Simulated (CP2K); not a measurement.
# CH7NOSi (SMILES CO[SiH2]N): AM1

What is the vertical singlet–triplet gap of CH7NOSi at AM1? 

The calculation is run with CP2K 2026.2.

6 further runs of the same task are left out: 1 that didn't finish, 5 set aside as unsound or not needed.

### Step 1. The structure to begin with

The species is CH7NOSi (11 atoms), meant as a singlet with charge 0. SMILES: `CO[SiH2]N`. The coordinates come from a PBE0-D4/def2-TZVP relaxation. This is one conformer, not always the lowest.

Bond lengths: C1–O2 1.407 Å, O2–Si3 1.648 Å, Si3–N4 1.701 Å, C1–H5 1.097 Å, C1–H6 1.091 Å, C1–H7 1.097 Å, Si3–H8 1.488 Å, Si3–H9 1.488 Å, N4–H10 1.007 Å, N4–H11 1.007 Å. Some angles: C1–O2–Si3 122.1°, O2–Si3–N4 112.5°, O2–C1–H5 111.7°, O2–C1–H6 108.5°, O2–C1–H7 111.7°, O2–Si3–H8 108.4°, O2–Si3–H9 108.6°, N4–Si3–H8 108.4°, N4–Si3–H9 108.2°, Si3–N4–H10 120.7°.

### Step 2. A single-point energy at AM1

The input, molecule.xyz:

```xyz
11

C     -0.655300     1.711900     0.500200
O     -0.610600     0.508700    -0.227100
Si     0.533800    -0.642700     0.054300
N      0.344700    -2.006900    -0.943700
H      0.258400     2.302900     0.362300
H     -1.501500     2.301200     0.142400
H     -0.790700     1.531800     1.573800
H      0.421900    -1.079900     1.472300
H      1.874600    -0.055000    -0.212100
H     -0.403400    -2.661100    -0.783300
H      0.593600    -1.968000    -1.918400
```

The input, mol.inp:

```
&GLOBAL
    PROJECT_NAME mol
    RUN_TYPE ENERGY
    PRINT_LEVEL MEDIUM
&END GLOBAL
&FORCE_EVAL
    METHOD Quickstep
    &DFT
        # Quickstep
        &QS
            METHOD AM1
            EPS_DEFAULT 1.0E-10
            &SE
                &COULOMB
                    CUTOFF [angstrom] 50
                    RC_RANGE [angstrom] 0
                &END COULOMB
                &EXCHANGE
                    CUTOFF [angstrom] 50
                    RC_RANGE [angstrom] 0
                &END EXCHANGE
            &END SE
        &END QS
        &POISSON
            PERIODIC NONE
            POISSON_SOLVER ANALYTIC
        &END POISSON
        # self-consistent field
        &SCF
            SCF_GUESS ATOMIC
            EPS_SCF 1.0E-07
            MAX_SCF 80
            ADDED_MOS 4
            &DIAGONALIZATION
                ALGORITHM STANDARD
            &END DIAGONALIZATION
            &MIXING
                METHOD DIRECT_P_MIXING
                ALPHA 0.4
            &END MIXING
        &END SCF
        &PRINT
            &MOMENTS
                PERIODIC F
                REFERENCE COM
                MAX_MOMENT 1
            &END MOMENTS
            &MO ON
                ENERGIES T
                OCCUPATION_NUMBERS T
                NDIGITS 6
                &EACH
                    QS_SCF 0
                &END EACH
                ADD_LAST NUMERIC
            &END MO
            &HIRSHFELD OFF
            &END HIRSHFELD
        &END PRINT
    &END DFT
    &SUBSYS
        &CELL
            ABC 15.4 17 15.5
            PERIODIC NONE
        &END CELL
        &TOPOLOGY
            COORD_FILE_NAME molecule.xyz
            COORD_FILE_FORMAT XYZ
            &CENTER_COORDINATES
            &END CENTER_COORDINATES
        &END TOPOLOGY
    &END SUBSYS
&END FORCE_EVAL
```

Launch:

```console
$ OMP_NUM_THREADS=1 cp2k.psmp mol.inp > mol.out
```

Log:

```text
CP2K| version string:                                       CP2K version 2026.2
[...]
 GLOBAL| Method name                                                        CP2K
[...]
 GLOBAL| Run type                                                         ENERGY
[...]
                             - Atoms:                                         11
[...]
                             - Spherical basis functions:                     23
[...]
 Number of electrons:                                                         26
[...]
     1 P_Mix/Diag. 0.40E+00    0.0     0.82690853       -24.2065660181 -2.42E+01
[...]
    17 DIIS/Diag.  0.82E-07    0.0     0.00000009       -30.7604843125 -1.53E-12
  *** SCF run converged in    17 steps ***
  Core-core repulsion energy [eV]:                           1669.73059933206196
  Core Hamiltonian energy [eV]:                             -1344.26173783419722
  Two-electron integral energy [eV]:                        -2325.00841547675736
  Electronic energy [eV]:                                   -2506.76594557257613
  Total energy [eV]:                                         -837.03534624051406
  Atomic reference energy [eV]:                               833.50887460353442
  Heat of formation [kcal/mol]:                               -81.32237430556086
[...]
 SE_DIPOLE| Moment [Debye]          0.20837755      -0.25510517       0.00537289
 SE_DIPOLE| Derivative [a.u.]       0.00000000       0.00000000       0.00000000
 ENERGY| Total FORCE_EVAL ( QS ) energy [hartree]            -30.760484312481566
[...]
```

Run time: 0.28 s. Hardware: 1 thread of Arm Neoverse V1, shared host.

### Step 3. The triplet

molecule.xyz is that of step 2.

The input, run.inp:

```
&GLOBAL
    PROJECT run
    RUN_TYPE ENERGY
    PRINT_LEVEL MEDIUM
&END GLOBAL
&FORCE_EVAL
    METHOD QS
    &DFT
        CHARGE 0
        MULTIPLICITY 3
        UKS T
        &QS
            METHOD AM1
            EPS_DEFAULT 1.0E-10
            &SE
                &COULOMB
                    CUTOFF [angstrom] 50
                    RC_RANGE [angstrom] 0
                &END COULOMB
                &EXCHANGE
                    CUTOFF [angstrom] 50
                    RC_RANGE [angstrom] 0
                &END EXCHANGE
            &END SE
        &END QS
        &POISSON
            PERIODIC NONE
            POISSON_SOLVER ANALYTIC
        &END POISSON
        &SCF
            SCF_GUESS ATOMIC
            EPS_SCF 1.0E-07
            MAX_SCF 80
            ADDED_MOS 4
            &DIAGONALIZATION
                ALGORITHM STANDARD
            &END DIAGONALIZATION
            &MIXING
                METHOD DIRECT_P_MIXING
                ALPHA 0.4
            &END MIXING
        &END SCF
        &PRINT
            &MOMENTS
                PERIODIC F
                REFERENCE COM
                MAX_MOMENT 1
            &END MOMENTS
            &MO ON
                ENERGIES T
                OCCUPATION_NUMBERS T
                NDIGITS 6
                &EACH
                    QS_SCF 0
                &END EACH
                ADD_LAST NUMERIC
            &END MO
            &HIRSHFELD OFF
            &END HIRSHFELD
        &END PRINT
    &END DFT
    &SUBSYS
        &CELL
            ABC [angstrom] 15.4 17 15.5
            PERIODIC NONE
        &END CELL
        &TOPOLOGY
            COORD_FILE_NAME molecule.xyz
            COORD_FILE_FORMAT XYZ
            &CENTER_COORDINATES
            &END CENTER_COORDINATES
        &END TOPOLOGY
    &END SUBSYS
&END FORCE_EVAL
```

Launch:

```console
$ OMP_NUM_THREADS=1 cp2k.psmp -i run.inp -o run.out
```

Log:

```text
CP2K| version string:                                       CP2K version 2026.2
[...]
 GLOBAL| Method name                                                        CP2K
[...]
 GLOBAL| Run type                                                         ENERGY
[...]
                             - Atoms:                                         11
[...]
                             - Spherical basis functions:                     23
[...]
 Number of electrons:                                                         14
[...]
     1 P_Mix/Diag. 0.40E+00    0.0     0.41529101       -24.2065660181 -2.42E+01
[...]
    33 DIIS/Diag.  0.12E-06    0.0     0.00000009       -30.6220705886 -1.99E-13
  *** SCF run converged in    33 steps ***
  Core-core repulsion energy [eV]:                           1669.73059933206196
  Core Hamiltonian energy [eV]:                             -1324.14953380276711
  Two-electron integral energy [eV]:                        -2357.69996559753645
  Electronic energy [eV]:                                   -2502.99951660153511
  Total energy [eV]:                                         -833.26891726947349
  Atomic reference energy [eV]:                               833.50887460353442
  Heat of formation [kcal/mol]:                                 5.53354801814832
[...]
 SE_DIPOLE| Moment [Debye]          0.92085858      -1.89278882      -0.36548444
 SE_DIPOLE| Derivative [a.u.]       0.00000000       0.00000000       0.00000000
 ENERGY| Total FORCE_EVAL ( QS ) energy [hartree]            -30.622070588618968
[...]
```

Run time: 0.34 s. Hardware: 1 thread of Arm Neoverse V1, shared host.

### Step 4. Results

Level: AM1.

| quantity | value |
| --- | --- |
| singlet: total energy | -30.76048 Eh |
| singlet: dipole moment | 0.33 D |
| singlet: HOMO energy | -10.20 eV |
| singlet: LUMO energy | 1.55 eV |
| singlet: HOMO–LUMO gap | 11.75 eV |
| singlet: heat of formation | -81.3 kcal/mol |
| triplet: total energy | -30.62207 Eh |
| triplet: dipole moment | 2.14 D |
| triplet: HOMO energy (highest over α and β) | -6.71 eV |
| triplet: LUMO energy (lowest over α and β) | -1.91 eV |
| triplet: heat of formation | 5.5 kcal/mol |
| vertical energy of the triplet above the singlet | 3.766 eV |

What this shows: At this shape the triplet lies 3.77 eV (87 kcal/mol) above the singlet.
